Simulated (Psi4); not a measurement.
**GaSiH4OF (SMILES [F][GaH][O][SiH3]): revPBE/6-31G(d) (spherical functions)**

What is the energy change on altering one bond length of GaSiH4OF at revPBE/6-31G* (spherical functions)? 

The calculation is run with Psi4 1.11.

5 further runs of the same task are left out: 4 that didn't finish, 1 set aside as unsound or not needed.

### Step 1. The molecule

GaSiH4OF: 8 atoms, total charge 0, spin state singlet. SMILES: `[F][GaH][O][SiH3]`. The shape is that of a PBE0-D4/def2-TZVP optimisation. This is one conformer, not always the lowest.

Bond lengths: F1–Ga2 1.751 Å, Ga2–O3 1.763 Å, O3–Si4 1.639 Å, Ga2–H5 1.537 Å, Si4–H6 1.485 Å, Si4–H7 1.487 Å, Si4–H8 1.487 Å. Angles: F1–Ga2–O3 113.0°, Ga2–O3–Si4 138.2°, F1–Ga2–H5 121.9°, O3–Ga2–H5 125.1°, O3–Si4–H6 108.0°, O3–Si4–H7 111.0°, O3–Si4–H8 111.0°, H6–Si4–H7 109.1°, H6–Si4–H8 109.1°, H7–Si4–H8 108.7°.

### Step 2. Energy and forces at revPBE/6-31G(d) (spherical functions)

job.in

```
memory 2200 mb

molecule {
  F      1.61968426     2.78167686     3.48881237
  Ga     2.50180842     2.30584382     0.33542639
  O      0.60886976     0.04686521    -1.21698362
  Si    -1.80053105    -1.78730297    -0.56521708
  H      4.71127620     3.74959458    -0.87513217
  H     -2.43302239    -3.24503770    -2.87843083
  H     -1.16898458    -3.57970820     1.50592275
  H     -4.03891165    -0.27174262     0.20560220
  units au
  symmetry c1
  no_reorient
  no_com
}

set {
  basis 6-31G*
  puream true
  e_convergence 1e-09
  d_convergence 1e-08
  scf_type pk
  dft_radial_points 99
  dft_spherical_points 590
}

E, wfn = gradient("revpbe", return_wfn=True)
oeprop(wfn, "LOWDIN_CHARGES", "DIPOLE", "MULLIKEN_CHARGES", title="REVPBE")
print_variables()
```

On the command line:

```console
$ psi4 job.in job.out -n 1
```

job.out:

```text
[...]
  Running in c1 symmetry.
[...]
  Nuclear repulsion =  350.543607697449147
[...]
  Multiplicity = 1
[...]
  Nalpha       = 33
  Nbeta        = 33
[...]
    Number of basis functions: 86
[...]
   @RKS iter   1: -2389.26767168568813   -1.37825e+00   3.58920e-02 DIIS/ADIIS
[...]
   @RKS iter  14: -2391.33427780930560   -2.27374e-12   2.95152e-09 DIIS
[...]
    Orbital Energies [Eh]
    ---------------------
    Doubly Occupied:
       1A   -370.984975     2A    -65.434340     3A    -45.390998
       4A    -40.231820     5A    -40.226732     6A    -40.226515
       7A    -24.242690     8A    -18.783571     9A     -5.329791
      10A     -5.069454    11A     -3.659645    12A     -3.648942
      13A     -3.647753    14A     -3.476556    15A     -3.473713
      16A     -3.473690    17A     -1.029103    18A     -0.898351
      19A     -0.768988    20A     -0.767765    21A     -0.766535
      22A     -0.762122    23A     -0.752781    24A     -0.494393
      25A     -0.426195    26A     -0.366137    27A     -0.352961
      28A     -0.338247    29A     -0.321759    30A     -0.316987
      31A     -0.301393    32A     -0.265702    33A     -0.264657
[...]
  @RKS Final Energy: -2391.33427780930560
   => Energetics <=
    Nuclear Repulsion Energy =            350.5436076974491471
    One-Electron Energy =               -4028.5539794105307010
    Two-Electron Energy =                1402.9810002483832250
    DFT Exchange-Correlation Energy =    -116.3049063446072324
    Empirical Dispersion Energy =           0.0000000000000000
    VV10 Nonlocal Energy =                  0.0000000000000000
    Total Energy =                      -2391.3342778093056040
[...]
  -Total Gradient:
     Atom            X                  Y                   Z
    ------   -----------------  -----------------  -----------------
       1        0.003344620251    -0.002236810480    -0.013036369164
       2       -0.008185221038    -0.007407297708    -0.000765576402
       3       -0.009631212631    -0.001419989767     0.017563583425
       4        0.012442382694     0.008571498860    -0.005611562657
       5       -0.005058963079    -0.003113725678     0.003270404440
       6        0.001709482596     0.003245508374     0.004467172674
       7       -0.000224093324     0.004539606435    -0.004261375771
       8        0.005603340990    -0.002176806716    -0.001622177442
[...]
 Multipole Moments:
 ------------------------------------------------------------------------------------
     Multipole            Electronic (a.u.)      Nuclear  (a.u.)        Total (a.u.)
 ------------------------------------------------------------------------------------
 L = 1.  Multiply by 2.5417464519 to convert [e a0] to [Debye]
 Dipole X            :        -68.4951116           68.8671003            0.3719887
 Dipole Y            :        -68.3537365           68.5220363            0.1682998
 Dipole Z            :        -22.5015889           22.1065833           -0.3950056
 Magnitude           :                                                    0.5680932
[...]
  Mulliken Charges: (a.u.)
   Center  Symbol    Alpha    Beta     Spin     Total
       1     F     4.69343  4.69343  0.00000 -0.38685
       2    GA    15.21400 15.21400  0.00000  0.57201
       3     O     4.29927  4.29927  0.00000 -0.59853
       4    SI     6.73491  6.73491  0.00000  0.53019
       5     H     0.44171  0.44171  0.00000  0.11658
       6     H     0.53576  0.53576  0.00000 -0.07151
       7     H     0.54046  0.54046  0.00000 -0.08092
       8     H     0.54048  0.54048  0.00000 -0.08096
   Total alpha = 33.00000, Total beta = 33.00000, Total charge =  0.00000
[...]
```

Wall time 24 s (1 thread of AMD EPYC 7R43 (Zen 3), shared host); peak memory 1.1 GiB.

### Step 3. The distorted shape: a single-point energy at revPBE/6-31G(d) (spherical functions)

job.py

```python
import psi4

psi4.set_memory('2200 MB')
psi4.set_num_threads(1)
psi4.set_output_file('fgah4osi.out', False)

geom = psi4.geometry("""
F
Ga 1 1.750961
O 2 1.762738 1 112.96489
Si 3 1.885 2 138.20539 1 0.10221
H 2 1.536585 1 121.91538 3 -179.97906
H 4 1.485094 3 108.02616 2 179.87469
H 4 1.487467 6 109.07157 3 -120.71077
H 4 1.48749 6 109.06368 7 -118.58404
symmetry c1
no_reorient
no_com
""")

psi4.set_options({
    'basis': '6-31G*',
    'puream': True,
    'e_convergence': 1e-09,
    'd_convergence': 1e-08,
    'scf_type': 'pk',
    'dft_radial_points': 99,
    'dft_spherical_points': 590,
})

E, wfn = psi4.energy('revpbe', return_wfn=True)
psi4.oeprop(wfn, 'QUADRUPOLE', 'MAYER_INDICES', 'MULLIKEN_CHARGES')
print(f'revpbe energy: {E:.10f} Eh')
```

On the command line:

```console
$ python job.py
```

fgah4osi.out, shortened:

```text
[...]
  Running in c1 symmetry.
[...]
  Nuclear repulsion =  338.897811889098762
[...]
  Multiplicity = 1
[...]
  Nalpha       = 33
  Nbeta        = 33
[...]
    Number of basis functions: 86
[...]
   @RKS iter   1: -2389.25481706433402   -1.53825e+00   3.58350e-02 DIIS/ADIIS
[...]
   @RKS iter  15: -2391.31984982399808   -1.36424e-12   8.62521e-10 DIIS
[...]
  @RKS Final Energy: -2391.31984982399808
   => Energetics <=
    Nuclear Repulsion Energy =            338.8978118890987616
    One-Electron Energy =               -4005.7781393637169458
    Two-Electron Energy =                1391.7794041704805750
    DFT Exchange-Correlation Energy =    -116.2189265198604744
    Empirical Dispersion Energy =           0.0000000000000000
    VV10 Nonlocal Energy =                  0.0000000000000000
    Total Energy =                      -2391.3198498239980836
[...]
 Multipole Moments:
 ------------------------------------------------------------------------------------
     Multipole            Electronic (a.u.)      Nuclear  (a.u.)        Total (a.u.)
 ------------------------------------------------------------------------------------
 L = 1.  Multiply by 2.5417464519 to convert [e a0] to [Debye]
 Dipole X            :         -0.0089129            0.0097141            0.0008011
 Dipole Y            :         13.2152588          -13.4034626           -0.1882038
 Dipole Z            :         -1.3090495            1.6885002            0.3794508
 Magnitude           :                                                    0.4235613
 L = 2.  Multiply by 1.3450342976 to convert [e a0^2] to [Debye ang]
 Quadrupole XX       :        -39.6153940           10.4352195          -29.1801745
 Quadrupole XY       :          0.3404035           -0.3427953           -0.0023918
[...]
  Mulliken Charges: (a.u.)
   Center  Symbol    Alpha    Beta     Spin     Total
       1     F     4.69743  4.69743  0.00000 -0.39487
       2    GA    15.21995 15.21995  0.00000  0.56009
       3     O     4.32493  4.32493  0.00000 -0.64986
       4    SI     6.72953  6.72953  0.00000  0.54094
       5     H     0.44516  0.44516  0.00000  0.10968
       6     H     0.52547  0.52547  0.00000 -0.05094
       7     H     0.52876  0.52876  0.00000 -0.05751
       8     H     0.52877  0.52877  0.00000 -0.05754
   Total alpha = 33.00000, Total beta = 33.00000, Total charge =  0.00000
[...]
```

Standard output:

```text
revpbe energy: -2391.3198498240 Eh
```

It took 27 s on 1 thread of AMD EPYC 7R43 (Zen 3), shared host; peak memory 1.1 GiB.

### Step 4. Summary of results

Level: revPBE/6-31G* (spherical functions).

| quantity | value |
| --- | --- |
| first shape: total energy | -2391.33428 Eh |
| first shape: dipole moment | 1.44 D |
| first shape: HOMO energy | -7.20 eV |
| first shape: LUMO energy | -1.74 eV |
| first shape: HOMO–LUMO gap | 5.46 eV |
| first shape: largest force on an atom | 1.033 eV/Å |
| distorted shape: total energy | -2391.31985 Eh |
| distorted shape: dipole moment | 1.08 D |
| distorted shape: HOMO energy | -6.96 eV |
| distorted shape: LUMO energy | -1.57 eV |
| distorted shape: HOMO–LUMO gap | 5.39 eV |
| energy change with the O3–Si4 bond stretched from 1.639 to 1.885 Å | 0.393 eV |

**Reading.** With the O3–Si4 bond stretched from 1.639 to 1.885 Å the energy rises by 0.39 eV (9.1 kcal/mol). The first shape isn't relaxed at this level, so the change isn't measured from a minimum. The largest force (first shape) is 1.03 eV/Å: the shape isn't a stationary point for this species at this level. Mulliken charges (first shape) run from -0.60 on O3 to +0.57 on Ga2. Mulliken charges (distorted shape) run from -0.65 on O3 to +0.56 on Ga2.
